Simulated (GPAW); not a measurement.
# GeW (Fm-3m) in GPAW: settings compared

One crystal, GeW, is run at these levels: PW91, RPBE; tasks: relaxation of cell and atoms.

All numbers are computed with GPAW 26.7.0; they aren't measurements. Logs are shortened: lines on timing, memory, paths and dates and some standing lists are left out, and cuts for length are marked. The log counts tension as positive stress, the text compression.

### 1 The structure

It takes space group Fm-3m (No. 225, cubic). The conventional cell has a = 5.155 Å, b = 5.155 Å, c = 5.155 Å, α = 90.00°, β = 90.00°, γ = 90.00°. Ge (site symmetry m-3m) has 6 W at 2.58 Å as nearest neighbours. W (site symmetry m-3m) is surrounded by 6 Ge at 2.58 Å.

The cell was built by a generator and needn't be a form met in nature.

### 2 Relaxation of cell and atoms, PW91

The input, run.py:

```python
from ase import Atoms
from ase.filters import FrechetCellFilter
from ase.io import write
from ase.optimize import BFGS
from gpaw import GPAW, PW, setup_paths

setup_paths.insert(0, '.')

atoms = Atoms(['Ge', 'W'],
              cell=[[0.0, 2.57761, 2.57761],
                    [2.57761, 0.0, 2.57761],
                    [2.57761, 2.57761, 0.0]],
              scaled_positions=[[0.5, 0.5, 0.5],
                                [0.0, 0.0, 0.0]],
              pbc=True)

calc = GPAW(mode=PW(600),
            xc='GGA_X_PW91+GGA_C_PW91',
            kpts={'size': (8, 8, 8), 'gamma': True},
            occupations={'name': 'fermi-dirac', 'width': 0.05},
            nbands=19,
            convergence={'density': 1e-05, 'energy': 1e-05},
            maxiter=150,
            txt='gpaw.txt')
atoms.calc = calc
opt = BFGS(FrechetCellFilter(atoms), trajectory='relax.traj', logfile='-')
done = opt.run(fmax=0.02, steps=60)
calc.write('gs.gpw')
write('result.traj', atoms)
print('Converged:', done)
print('Cell:', atoms.cell.cellpar().round(4))
print('Volume:', round(atoms.get_volume(), 4))
print(atoms.get_scaled_positions().round(5))
```

Potentials or basis: PAW data sets generated in the run's folder for this functional, pw.

Command:

```
gpaw-setup -f GGA_X_PW91+GGA_C_PW91 Ge W
OMP_NUM_THREADS=1 python run.py
```

gpaw.txt:

```text
__  _  _
 | _ |_)|_||  |
 |__||  | ||/\| - 26.7.0

Input parameters:
  mode=PW(ecut=600.0),
  convergence={'density': 1e-05, 'energy': 1e-05},
  kpts=MonkhorstPack(size=(8, 8, 8), gamma=True),
  maxiter=150,
  nbands=19,
  occupations=Occupations(name='fermi-dirac', width=0.05),
  xc=XC(name='GGA_X_PW91+GGA_C_PW91')

Diagonalizing LCAO Hamiltonian
Converting LCAO to pw mode

               Ge

       W

Atoms  # Å, Bohr magnetons
|   | symbol |        x |        y |        z |    initial magnetic moments |
|---|--------|----------|----------|----------|-----------------------------|
| 0 |     Ge | 2.577610 | 2.577610 | 2.577610 | ( 0.0000,  0.0000,  0.0000) |
| 1 |      W | 0.000000 | 0.000000 | 0.000000 | ( 0.0000,  0.0000,  0.0000) |

Unit cell  # Å
| periodic |        x |        y |        z |  lengths |    angles |
|----------|----------|----------|----------|----------|-----------|
|      yes | 0.000000 | 2.577610 | 2.577610 | 3.645291 | 60.000000 |
|      yes | 2.577610 | 0.000000 | 2.577610 | 3.645291 | 60.000000 |
|      yes | 2.577610 | 2.577610 | 0.000000 | 3.645291 | 60.000000 |

Number of symmetries: 48
Symmetry operations  # r_c * U_cc + t_c -> r_c
|    | kind |            matrix            |
|----|------|------------------------------|
|  0 |  σ   |  1, 0, 0,  1, 0,-1,  1,-1, 0 |
|  1 |  C2  |  1, 0, 0,  1,-1, 0,  1, 0,-1 |
|  2 |  E   |  1, 0, 0,  0, 1, 0,  0, 0, 1 |
|  3 |  σ   |  1, 0, 0,  0, 0, 1,  0, 1, 0 |
|  4 |  C4  |  1, 0,-1,  1, 0, 0,  1,-1, 0 |
|  5 |  S6  |  1, 0,-1,  1,-1, 0,  1, 0, 0 |
|  6 |  σ   |  1, 0,-1,  0, 1,-1,  0, 0,-1 |
|  7 |  C3  |  1, 0,-1,  0, 0,-1,  0, 1,-1 |
|  8 |  S6  |  1,-1, 0,  1, 0, 0,  1, 0,-1 |
|  9 |  C4  |  1,-1, 0,  1, 0,-1,  1, 0, 0 |
| 10 |  C3  |  1,-1, 0,  0,-1, 1,  0,-1, 0 |
| 11 |  σ   |  1,-1, 0,  0,-1, 0,  0,-1, 1 |
| 12 |  σ   |  0, 1, 0,  1, 0, 0,  0, 0, 1 |
| 13 |  C4  |  0, 1, 0,  0, 1,-1, -1, 1, 0 |
| 14 |  C3  |  0, 1, 0,  0, 0, 1,  1, 0, 0 |
| 15 |  S6  |  0, 1, 0, -1, 1, 0,  0, 1,-1 |
| 16 |  C2  |  0, 1,-1,  1, 0,-1,  0, 0,-1 |
| 17 |  σ   |  0, 1,-1,  0, 1, 0, -1, 1, 0 |
| 18 |  S4  |  0, 1,-1,  0, 0,-1,  1, 0,-1 |
| 19 |  C4  |  0, 1,-1, -1, 1, 0,  0, 1, 0 |
| 20 |  C3  |  0, 0, 1,  1, 0, 0,  0, 1, 0 |
| 21 |  σ   |  0, 0, 1,  0, 1, 0,  1, 0, 0 |
| 22 |  S6  |  0, 0, 1,  0,-1, 1, -1, 0, 1 |
| 23 |  C4  |  0, 0, 1, -1, 0, 1,  0,-1, 1 |
| 24 |  S4  |  0, 0,-1,  1, 0,-1,  0, 1,-1 |
| 25 |  C3  |  0, 0,-1,  0, 1,-1,  1, 0,-1 |
| 26 |  C2  |  0, 0,-1,  0,-1, 0, -1, 0, 0 |
| 27 |  S6  |  0, 0,-1, -1, 0, 0,  0,-1, 0 |
| 28 |  S4  |  0,-1, 1,  1,-1, 0,  0,-1, 0 |
| 29 |  C4  |  0,-1, 1,  0, 0, 1, -1, 0, 1 |
| 30 |  C2  |  0,-1, 1,  0,-1, 0,  1,-1, 0 |
| 31 |  σ   |  0,-1, 1, -1, 0, 1,  0, 0, 1 |
| 32 |  C3  |  0,-1, 0,  1,-1, 0,  0,-1, 1 |
| 33 |  S6  |  0,-1, 0,  0, 0,-1, -1, 0, 0 |
| 34 |  S4  |  0,-1, 0,  0,-1, 1,  1,-1, 0 |
| 35 |  C2  |  0,-1, 0, -1, 0, 0,  0, 0,-1 |
| 36 |  C2  | -1, 1, 0,  0, 1, 0,  0, 1,-1 |
| 37 |  S6  | -1, 1, 0,  0, 1,-1,  0, 1, 0 |
| 38 |  S4  | -1, 1, 0, -1, 0, 1, -1, 0, 0 |
| 39 |  C3  | -1, 1, 0, -1, 0, 0, -1, 0, 1 |
| 40 |  S6  | -1, 0, 1,  0, 0, 1,  0,-1, 1 |
| 41 |  C2  | -1, 0, 1,  0,-1, 1,  0, 0, 1 |
| 42 |  C3  | -1, 0, 1, -1, 1, 0, -1, 0, 0 |
| 43 |  S4  | -1, 0, 1, -1, 0, 0, -1, 1, 0 |
| 44 |  C2  | -1, 0, 0,  0, 0,-1,  0,-1, 0 |
| 45 |  i   | -1, 0, 0,  0,-1, 0,  0, 0,-1 |
| 46 |  σ   | -1, 0, 0, -1, 1, 0, -1, 0, 1 |
| 47 |  C2  | -1, 0, 0, -1, 0, 1, -1, 1, 0 |
[... 162 lines left out ...]
Fermi level: 11.249
Eigenvalues  # (at kpt = [0.000, 0.000, 0.000])
| band index |      eig [eV] | occ [0-2] |
|------------|---------------|-----------|
|          0 |       -63.148 |     2.000 |
|        ... |               |           |
|          2 |       -27.597 |     2.000 |
|          3 |       -27.597 |     2.000 |
|          4 |        -1.172 |     2.000 |
|          5 |         9.508 |     2.000 |
|          6 |         9.508 |     2.000 |
|          7 |         9.508 |     2.000 |
[... 9 lines left out ...]
|         17 |        26.084 |     0.000 |
|         18 |        26.729 |     0.000 |

No gap
No difference between direct/indirect transitions

Stress tensor  # eV/Ang^3
|         x |         y |         z |
|-----------|-----------|-----------|
| -0.003381 | -0.000000 | -0.000000 |
| -0.000000 | -0.003381 |  0.000000 |
| -0.000000 |  0.000000 | -0.003381 |

Forces  # eV/Ang
|        x |        y |        z |
|----------|----------|----------|
|  0.00000 | -0.00000 | -0.00000 |  # Ge   0
| -0.00000 | -0.00000 |  0.00000 |  # W    1

Interpolating wave functions to new cell

               Ge

       W

Atoms  # Å, Bohr magnetons
|   | symbol |         x |         y |        z |    initial magnetic moments |
|---|--------|-----------|-----------|----------|-----------------------------|
| 0 |     Ge |  2.578676 |  2.578676 | 2.578676 | ( 0.0000,  0.0000,  0.0000) |
| 1 |      W | -0.000000 | -0.000000 | 0.000000 | ( 0.0000,  0.0000,  0.0000) |

Unit cell  # Å
| periodic |        x |         y |         z |  lengths |    angles |
|----------|----------|-----------|-----------|----------|-----------|
|      yes | 0.000000 |  2.578676 |  2.578676 | 3.646799 | 60.000000 |
|      yes | 2.578676 | -0.000000 |  2.578676 | 3.646799 | 60.000000 |
|      yes | 2.578676 |  2.578676 | -0.000000 | 3.646799 | 60.000000 |

Number of symmetries: 48
Symmetry operations  # r_c * U_cc + t_c -> r_c
|    | kind |            matrix            |
|----|------|------------------------------|
|  0 |  σ   |  1, 0, 0,  1, 0,-1,  1,-1, 0 |
|  1 |  C2  |  1, 0, 0,  1,-1, 0,  1, 0,-1 |
|  2 |  E   |  1, 0, 0,  0, 1, 0,  0, 0, 1 |
|  3 |  σ   |  1, 0, 0,  0, 0, 1,  0, 1, 0 |
|  4 |  C4  |  1, 0,-1,  1, 0, 0,  1,-1, 0 |
|  5 |  S6  |  1, 0,-1,  1,-1, 0,  1, 0, 0 |
|  6 |  σ   |  1, 0,-1,  0, 1,-1,  0, 0,-1 |
|  7 |  C3  |  1, 0,-1,  0, 0,-1,  0, 1,-1 |
|  8 |  S6  |  1,-1, 0,  1, 0, 0,  1, 0,-1 |
|  9 |  C4  |  1,-1, 0,  1, 0,-1,  1, 0, 0 |
| 10 |  C3  |  1,-1, 0,  0,-1, 1,  0,-1, 0 |
| 11 |  σ   |  1,-1, 0,  0,-1, 0,  0,-1, 1 |
| 12 |  σ   |  0, 1, 0,  1, 0, 0,  0, 0, 1 |
| 13 |  C4  |  0, 1, 0,  0, 1,-1, -1, 1, 0 |
| 14 |  C3  |  0, 1, 0,  0, 0, 1,  1, 0, 0 |
| 15 |  S6  |  0, 1, 0, -1, 1, 0,  0, 1,-1 |
| 16 |  C2  |  0, 1,-1,  1, 0,-1,  0, 0,-1 |
| 17 |  σ   |  0, 1,-1,  0, 1, 0, -1, 1, 0 |
| 18 |  S4  |  0, 1,-1,  0, 0,-1,  1, 0,-1 |
| 19 |  C4  |  0, 1,-1, -1, 1, 0,  0, 1, 0 |
| 20 |  C3  |  0, 0, 1,  1, 0, 0,  0, 1, 0 |
| 21 |  σ   |  0, 0, 1,  0, 1, 0,  1, 0, 0 |
| 22 |  S6  |  0, 0, 1,  0,-1, 1, -1, 0, 1 |
| 23 |  C4  |  0, 0, 1, -1, 0, 1,  0,-1, 1 |
| 24 |  S4  |  0, 0,-1,  1, 0,-1,  0, 1,-1 |
| 25 |  C3  |  0, 0,-1,  0, 1,-1,  1, 0,-1 |
| 26 |  C2  |  0, 0,-1,  0,-1, 0, -1, 0, 0 |
| 27 |  S6  |  0, 0,-1, -1, 0, 0,  0,-1, 0 |
| 28 |  S4  |  0,-1, 1,  1,-1, 0,  0,-1, 0 |
| 29 |  C4  |  0,-1, 1,  0, 0, 1, -1, 0, 1 |
| 30 |  C2  |  0,-1, 1,  0,-1, 0,  1,-1, 0 |
| 31 |  σ   |  0,-1, 1, -1, 0, 1,  0, 0, 1 |
| 32 |  C3  |  0,-1, 0,  1,-1, 0,  0,-1, 1 |
| 33 |  S6  |  0,-1, 0,  0, 0,-1, -1, 0, 0 |
| 34 |  S4  |  0,-1, 0,  0,-1, 1,  1,-1, 0 |
| 35 |  C2  |  0,-1, 0, -1, 0, 0,  0, 0,-1 |
| 36 |  C2  | -1, 1, 0,  0, 1, 0,  0, 1,-1 |
| 37 |  S6  | -1, 1, 0,  0, 1,-1,  0, 1, 0 |
| 38 |  S4  | -1, 1, 0, -1, 0, 1, -1, 0, 0 |
| 39 |  C3  | -1, 1, 0, -1, 0, 0, -1, 0, 1 |
| 40 |  S6  | -1, 0, 1,  0, 0, 1,  0,-1, 1 |
| 41 |  C2  | -1, 0, 1,  0,-1, 1,  0, 0, 1 |
| 42 |  C3  | -1, 0, 1, -1, 1, 0, -1, 0, 0 |
| 43 |  S4  | -1, 0, 1, -1, 0, 0, -1, 1, 0 |
| 44 |  C2  | -1, 0, 0,  0, 0,-1,  0,-1, 0 |
| 45 |  i   | -1, 0, 0,  0,-1, 0,  0, 0,-1 |
| 46 |  σ   | -1, 0, 0, -1, 1, 0, -1, 0, 1 |
| 47 |  C2  | -1, 0, 0, -1, 0, 1, -1, 1, 0 |
[... 160 lines left out ...]
Fermi level: 11.230
Eigenvalues  # (at kpt = [0.000, 0.000, 0.000])
| band index |      eig [eV] | occ [0-2] |
|------------|---------------|-----------|
|          0 |       -63.167 |     2.000 |
|        ... |               |           |
|          2 |       -27.616 |     2.000 |
|          3 |       -27.616 |     2.000 |
|          4 |        -1.181 |     2.000 |
|          5 |         9.493 |     2.000 |
|          6 |         9.493 |     2.000 |
|          7 |         9.493 |     2.000 |
[... 9 lines left out ...]
|         17 |        26.052 |     0.000 |
|         18 |        26.695 |     0.000 |

No gap
No difference between direct/indirect transitions

Stress tensor  # eV/Ang^3
|         x |         y |         z |
|-----------|-----------|-----------|
| -0.002035 | -0.000000 |  0.000000 |
| -0.000000 | -0.002035 | -0.000000 |
|  0.000000 | -0.000000 | -0.002035 |

Forces  # eV/Ang
|       x |        y |        z |
|---------|----------|----------|
| 0.00000 |  0.00000 |  0.00000 |  # Ge   0
| 0.00000 | -0.00000 | -0.00000 |  # W    1

Interpolating wave functions to new cell

               Ge

       W

Atoms  # Å, Bohr magnetons
|   | symbol |         x |        y |        z |    initial magnetic moments |
|---|--------|-----------|----------|----------|-----------------------------|
| 0 |     Ge |  2.580295 | 2.580295 | 2.580295 | ( 0.0000,  0.0000,  0.0000) |
| 1 |      W | -0.000000 | 0.000000 | 0.000000 | ( 0.0000,  0.0000,  0.0000) |

Unit cell  # Å
| periodic |        x |        y |        z |  lengths |    angles |
|----------|----------|----------|----------|----------|-----------|
|      yes | 0.000000 | 2.580295 | 2.580295 | 3.649088 | 60.000000 |
|      yes | 2.580295 | 0.000000 | 2.580295 | 3.649088 | 60.000000 |
|      yes | 2.580295 | 2.580295 | 0.000000 | 3.649088 | 60.000000 |

Number of symmetries: 48
Symmetry operations  # r_c * U_cc + t_c -> r_c
|    | kind |            matrix            |
|----|------|------------------------------|
|  0 |  σ   |  1, 0, 0,  1, 0,-1,  1,-1, 0 |
|  1 |  C2  |  1, 0, 0,  1,-1, 0,  1, 0,-1 |
|  2 |  E   |  1, 0, 0,  0, 1, 0,  0, 0, 1 |
|  3 |  σ   |  1, 0, 0,  0, 0, 1,  0, 1, 0 |
|  4 |  C4  |  1, 0,-1,  1, 0, 0,  1,-1, 0 |
|  5 |  S6  |  1, 0,-1,  1,-1, 0,  1, 0, 0 |
|  6 |  σ   |  1, 0,-1,  0, 1,-1,  0, 0,-1 |
|  7 |  C3  |  1, 0,-1,  0, 0,-1,  0, 1,-1 |
|  8 |  S6  |  1,-1, 0,  1, 0, 0,  1, 0,-1 |
|  9 |  C4  |  1,-1, 0,  1, 0,-1,  1, 0, 0 |
| 10 |  C3  |  1,-1, 0,  0,-1, 1,  0,-1, 0 |
| 11 |  σ   |  1,-1, 0,  0,-1, 0,  0,-1, 1 |
| 12 |  σ   |  0, 1, 0,  1, 0, 0,  0, 0, 1 |
| 13 |  C4  |  0, 1, 0,  0, 1,-1, -1, 1, 0 |
| 14 |  C3  |  0, 1, 0,  0, 0, 1,  1, 0, 0 |
| 15 |  S6  |  0, 1, 0, -1, 1, 0,  0, 1,-1 |
| 16 |  C2  |  0, 1,-1,  1, 0,-1,  0, 0,-1 |
| 17 |  σ   |  0, 1,-1,  0, 1, 0, -1, 1, 0 |
| 18 |  S4  |  0, 1,-1,  0, 0,-1,  1, 0,-1 |
| 19 |  C4  |  0, 1,-1, -1, 1, 0,  0, 1, 0 |
| 20 |  C3  |  0, 0, 1,  1, 0, 0,  0, 1, 0 |
| 21 |  σ   |  0, 0, 1,  0, 1, 0,  1, 0, 0 |
| 22 |  S6  |  0, 0, 1,  0,-1, 1, -1, 0, 1 |
| 23 |  C4  |  0, 0, 1, -1, 0, 1,  0,-1, 1 |
| 24 |  S4  |  0, 0,-1,  1, 0,-1,  0, 1,-1 |
| 25 |  C3  |  0, 0,-1,  0, 1,-1,  1, 0,-1 |
| 26 |  C2  |  0, 0,-1,  0,-1, 0, -1, 0, 0 |
| 27 |  S6  |  0, 0,-1, -1, 0, 0,  0,-1, 0 |
| 28 |  S4  |  0,-1, 1,  1,-1, 0,  0,-1, 0 |
| 29 |  C4  |  0,-1, 1,  0, 0, 1, -1, 0, 1 |
| 30 |  C2  |  0,-1, 1,  0,-1, 0,  1,-1, 0 |
| 31 |  σ   |  0,-1, 1, -1, 0, 1,  0, 0, 1 |
| 32 |  C3  |  0,-1, 0,  1,-1, 0,  0,-1, 1 |
| 33 |  S6  |  0,-1, 0,  0, 0,-1, -1, 0, 0 |
| 34 |  S4  |  0,-1, 0,  0,-1, 1,  1,-1, 0 |
| 35 |  C2  |  0,-1, 0, -1, 0, 0,  0, 0,-1 |
| 36 |  C2  | -1, 1, 0,  0, 1, 0,  0, 1,-1 |
| 37 |  S6  | -1, 1, 0,  0, 1,-1,  0, 1, 0 |
| 38 |  S4  | -1, 1, 0, -1, 0, 1, -1, 0, 0 |
| 39 |  C3  | -1, 1, 0, -1, 0, 0, -1, 0, 1 |
| 40 |  S6  | -1, 0, 1,  0, 0, 1,  0,-1, 1 |
| 41 |  C2  | -1, 0, 1,  0,-1, 1,  0, 0, 1 |
| 42 |  C3  | -1, 0, 1, -1, 1, 0, -1, 0, 0 |
| 43 |  S4  | -1, 0, 1, -1, 0, 0, -1, 1, 0 |
| 44 |  C2  | -1, 0, 0,  0, 0,-1,  0,-1, 0 |
| 45 |  i   | -1, 0, 0,  0,-1, 0,  0, 0,-1 |
| 46 |  σ   | -1, 0, 0, -1, 1, 0, -1, 0, 1 |
| 47 |  C2  | -1, 0, 0, -1, 0, 1, -1, 1, 0 |
[... 160 lines left out ...]
Fermi level: 11.202
Eigenvalues  # (at kpt = [0.000, 0.000, 0.000])
| band index |      eig [eV] | occ [0-2] |
|------------|---------------|-----------|
|          0 |       -63.197 |     2.000 |
|        ... |               |           |
|          2 |       -27.645 |     2.000 |
|          3 |       -27.645 |     2.000 |
|          4 |        -1.195 |     2.000 |
|          5 |         9.470 |     2.000 |
|          6 |         9.470 |     2.000 |
|          7 |         9.470 |     2.000 |
[... 9 lines left out ...]
|         17 |        26.004 |     0.000 |
|         18 |        26.643 |     0.000 |

No gap
No difference between direct/indirect transitions

Stress tensor  # eV/Ang^3
|         x |         y |         z |
|-----------|-----------|-----------|
| -0.000007 | -0.000000 | -0.000000 |
| -0.000000 | -0.000007 |  0.000000 |
| -0.000000 |  0.000000 | -0.000007 |

Forces  # eV/Ang
|        x |       y |       z |
|----------|---------|---------|
| -0.00000 | 0.00000 | 0.00000 |  # Ge   0
|  0.00000 | 0.00000 | 0.00000 |  # W    1

# Writing to gs.gpw (mode='')
```

It took 33 s on 1 thread of Arm Neoverse V2, shared host; peak memory 0.17 GiB.

Results:

```
Free energy                            : -14.3174 eV
Relaxed volume                         : 17.18 Å³/atom
Relaxed cell                           : a = 3.649 Å, b = 3.649 Å, c = 3.649 Å, α = 60.00°, β = 60.00°, γ = 60.00°
Space group after relaxing (to 0.05 Å) : Fm-3m (No. 225)
Energy gained by relaxing              : 0.1 meV/atom
Ionic steps                            : 3
Pressure after relaxing                : 0.0 GPa
Band gap on the k mesh                 : none (metal or under the smearing width)
```

Step by step:
```
step  energy change (eV)  largest force (eV/Å)  pressure (GPa)  volume (Å³)
   1              0.0000                0.0000            0.54        34.25
   2             -0.0001                0.0000            0.33        34.29
   3             -0.0002                0.0000            0.00        34.36
```

Final structure:
```yaml
crystal:
  lattice:
    - [0.00000, 2.58029, 2.58029]
    - [2.58029, 0.00000, 2.58029]
    - [2.58029, 2.58029, 0.00000]
  atoms:
    - { symbol: Ge, position: [0.50000, 0.50000, 0.50000] }
    - { symbol: W, position: [0.00000, 0.00000, 0.00000] }
```

Caveat: the real-space grid changes only in steps as the cell moves. Spin-orbit coupling is left out, which matters for the levels of W.

### 3 Relaxation of cell and atoms, RPBE

Changes to run.py since step 2:

```diff
@@ -4,5 +4,3 @@
 from ase.optimize import BFGS
-from gpaw import GPAW, PW, setup_paths
-
-setup_paths.insert(0, '.')
+from gpaw import GPAW, PW
 
@@ -17,3 +15,3 @@
 calc = GPAW(mode=PW(600),
-            xc='GGA_X_PW91+GGA_C_PW91',
+            xc='RPBE',
             kpts={'size': (8, 8, 8), 'gamma': True},
```

Potentials or basis: the program's PAW data sets (release 1.2.1) made for this functional, pw.

Command:

```
OMP_NUM_THREADS=1 python run.py
```

gpaw.txt:

```text
__  _  _
 | _ |_)|_||  |
 |__||  | ||/\| - 26.7.0

Input parameters:
  mode=PW(ecut=600.0),
  convergence={'density': 1e-05, 'energy': 1e-05},
  kpts=MonkhorstPack(size=(8, 8, 8), gamma=True),
  maxiter=150,
  nbands=19,
  occupations=Occupations(name='fermi-dirac', width=0.05),
  xc=XC(name='RPBE')

Diagonalizing LCAO Hamiltonian
Converting LCAO to pw mode

               Ge

       W

Atoms  # Å, Bohr magnetons
|   | symbol |        x |        y |        z |    initial magnetic moments |
|---|--------|----------|----------|----------|-----------------------------|
| 0 |     Ge | 2.577610 | 2.577610 | 2.577610 | ( 0.0000,  0.0000,  0.0000) |
| 1 |      W | 0.000000 | 0.000000 | 0.000000 | ( 0.0000,  0.0000,  0.0000) |

Unit cell  # Å
[... 539 lines left out ...]
|   | symbol |         x |         y |         z |    initial magnetic moments |
|---|--------|-----------|-----------|-----------|-----------------------------|
| 0 |     Ge |  2.594428 |  2.594428 |  2.594428 | ( 0.0000,  0.0000,  0.0000) |
| 1 |      W | -0.000000 | -0.000000 | -0.000000 | ( 0.0000,  0.0000,  0.0000) |

Unit cell  # Å
| periodic |        x |        y |        z |  lengths |    angles |
|----------|----------|----------|----------|----------|-----------|
|      yes | 0.000000 | 2.594428 | 2.594428 | 3.669076 | 60.000000 |
|      yes | 2.594428 | 0.000000 | 2.594428 | 3.669076 | 60.000000 |
|      yes | 2.594428 | 2.594428 | 0.000000 | 3.669076 | 60.000000 |

Number of symmetries: 48
Symmetry operations  # r_c * U_cc + t_c -> r_c
|    | kind |            matrix            |
|----|------|------------------------------|
|  0 |  σ   |  1, 0, 0,  1, 0,-1,  1,-1, 0 |
|  1 |  C2  |  1, 0, 0,  1,-1, 0,  1, 0,-1 |
|  2 |  E   |  1, 0, 0,  0, 1, 0,  0, 0, 1 |
|  3 |  σ   |  1, 0, 0,  0, 0, 1,  0, 1, 0 |
|  4 |  C4  |  1, 0,-1,  1, 0, 0,  1,-1, 0 |
|  5 |  S6  |  1, 0,-1,  1,-1, 0,  1, 0, 0 |
|  6 |  σ   |  1, 0,-1,  0, 1,-1,  0, 0,-1 |
|  7 |  C3  |  1, 0,-1,  0, 0,-1,  0, 1,-1 |
|  8 |  S6  |  1,-1, 0,  1, 0, 0,  1, 0,-1 |
[... 227 lines left out ...]
Stress tensor  # eV/Ang^3
|         x |         y |         z |
|-----------|-----------|-----------|
| -0.000297 |  0.000000 |  0.000000 |
|  0.000000 | -0.000297 |  0.000000 |
|  0.000000 |  0.000000 | -0.000297 |

Forces  # eV/Ang
|       x |        y |        z |
|---------|----------|----------|
| 0.00000 |  0.00000 |  0.00000 |  # Ge   0
| 0.00000 | -0.00000 | -0.00000 |  # W    1

# Writing to gs.gpw (mode='')
```

It took 32 s on 1 thread of Arm Neoverse V2, shared host; peak memory 0.17 GiB.

Results:

* Free energy: -13.4091 eV
* Relaxed volume: 17.46 Å³/atom
* Relaxed cell: a = 3.669 Å, b = 3.669 Å, c = 3.669 Å, α = 60.00°, β = 60.00°, γ = 60.00°
* Space group after relaxing (to 0.05 Å): Fm-3m (No. 225)
* Energy gained by relaxing: 3.6 meV/atom
* Ionic steps: 3
* Pressure after relaxing: 0.0 GPa
* Band gap on the k mesh: none (metal or under the smearing width)

The path:
| step | energy change (eV) | largest force (eV/Å) | pressure (GPa) | volume (Å³) |
| --- | --- | --- | --- | --- |
| 1 | 0.0000 | 0.0000 | 3.41 | 34.25 |
| 2 | -0.0045 | 0.0000 | 2.03 | 34.52 |
| 3 | -0.0071 | 0.0000 | 0.05 | 34.93 |

Final structure:
```
Ge W
1.0
     0.00000    2.59443    2.59443
     2.59443    0.00000    2.59443
     2.59443    2.59443    0.00000
Ge W
1 1
Direct
  0.50000 0.50000 0.50000
  0.00000 0.00000 0.00000
```

Caveat: the real-space grid changes only in steps as the cell moves.
